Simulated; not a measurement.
B2FH3O, SMILES OBBF, a short molecular-dynamics run

Run with the DFT code, driven from Python.

The script, `md_b2fh3o.py`:
```python
'''Molecular dynamics of one B2FH3O molecule.'''

import logging
import sys

import dft as az
import numpy as np

logging.basicConfig(stream=sys.stdout, format='%(levelname)s:%(name)s:%(message)s')
logger = logging.getLogger('dft_job')
logger.setLevel(logging.INFO)

BASIS_SET = '6-31G*'
FUNCTIONAL = 'b3lyp'
N_STEPS = 20
TEMPERATURE_K = 800

geometry_ang = [
    ('O', (-0.7555, 1.116, -0.8477)),
    ('B', (-0.0206, 0.605, 0.2385)),
    ('B', (0.6042, -0.9087, 0.1011)),
    ('F', (0.4952, -1.6858, -1.0809)),
    ('H', (-1.735, 0.8884, -0.6767)),
    ('H', (0.1673, 1.2652, 1.2127)),
    ('H', (1.3055, -1.3481, 1.0074)),
]
system = az.Crystal.molecule()
for symbol, xyz in geometry_ang:
    system = system.atom(symbol, xyz)

calculation = (
    system.calculation()
    .basis(gaussian=BASIS_SET)
    .functional(FUNCTIONAL)
)
symbols = [site.symbol for site in system.cartesian_sites]
start = np.array([site.position_ang for site in system.cartesian_sites], dtype=float)
summary = calculation.relax(force_tolerance=0.02).run(threads=1, backend='cpu').report
end = np.array(summary['positions_ang'])
minimum = az.Crystal.molecule()
for symbol, place in zip(symbols, end):
    minimum = minimum.atom(symbol, place.tolist())

# dynamics from the relaxed geometry
calculation = (
    minimum.calculation()
    .basis(gaussian=BASIS_SET)
    .functional(FUNCTIONAL)
    .md('nve', timestep=1.0, steps=N_STEPS, temperature=TEMPERATURE_K, initial_velocities='maxwell_boltzmann', seed=5)
)
frames = []
out = calculation.session().plan().execute(on_event=lambda e: frames.append(e['data']) if e['event'] == 'md_step' else None)
logger.info('t (fs)   E_pot (eV)      E_kin (eV)   T (K)   d(0-1) (A)')
for f in frames[::2]:
    xyz = np.array(f['positions_ang'])
    logger.info(f'{f["time_fs"]:6.2f} {f["lagrangian_ev"]:14.5f} {f["e_kin_ev"]:10.5f} {f["temperature_k"]:8.1f} {np.linalg.norm(xyz[0] - xyz[1]):9.4f}')
kept = np.array([f['conserved_ev'] for f in frames])
logger.info(f'conserved energy moves by at most {1000 * np.ptp(kept):.3f} meV')
symbols = [site.symbol for site in system.cartesian_sites]
with open('last_frame.xyz', 'w') as handle:
    handle.write(f'{len(symbols)}\nt = {frames[-1]["time_fs"]} fs\n')
    handle.writelines('{:2s} {:10.5f} {:10.5f} {:10.5f}\n'.format(s, *xyz) for s, xyz in zip(symbols, frames[-1]['positions_ang']))
```

Output of `python md_b2fh3o.py`:
```text
INFO:dft_job:t (fs)   E_pot (eV)      E_kin (eV)   T (K)   d(0-1) (A)
INFO:dft_job:  0.00    -6167.07077    0.51704    800.0    1.3613
INFO:dft_job:  2.00    -6166.96208    0.41218    637.8    1.3748
INFO:dft_job:  4.00    -6166.80962    0.26273    406.5    1.3874
INFO:dft_job:  6.00    -6166.78740    0.23881    369.5    1.3972
INFO:dft_job:  8.00    -6166.80625    0.25527    395.0    1.4016
INFO:dft_job: 10.00    -6166.78278    0.23626    365.6    1.3973
INFO:dft_job: 12.00    -6166.89096    0.33958    525.4    1.3831
INFO:dft_job: 14.00    -6166.91829    0.36613    566.5    1.3626
INFO:dft_job: 16.00    -6166.79366    0.24592    380.5    1.3421
INFO:dft_job: 18.00    -6166.74563    0.19834    306.9    1.3266
INFO:dft_job: 20.00    -6166.80168    0.25062    387.8    1.3200
INFO:dft_job:conserved energy moves by at most 7.203 meV
```

It writes `last_frame.xyz`:
```text
7
t = 20.0 fs
O    -0.64718    1.20544   -0.87488
B    -0.25792    0.42512    0.11606
B     0.66794   -0.99314    0.11473
F     0.32762   -2.29767   -0.20723
H    -1.17993    1.98328   -0.64901
H    -0.52771    0.81301    1.25046
H     1.81041   -1.07228    0.51866
```

Notes:
- Total energies depend on the basis set; only differences at equal settings carry meaning.
- The trajectory is only some femtoseconds long, so its temperature is not equilibrated; where the script doesn't relax first, it starts from a rough generated geometry.
- b3lyp holds the VWN-RPA fit, as in Gaussian; the form of ORCA and Turbomole is b3lyp5.
- The temperature counts the internal degrees of freedom alone.
- With hydrogen a step over 0.5 fs is long.
- It ran for 96 s on 1 thread of Arm Neoverse V1, on a shared host, peak memory 0.2 GiB.
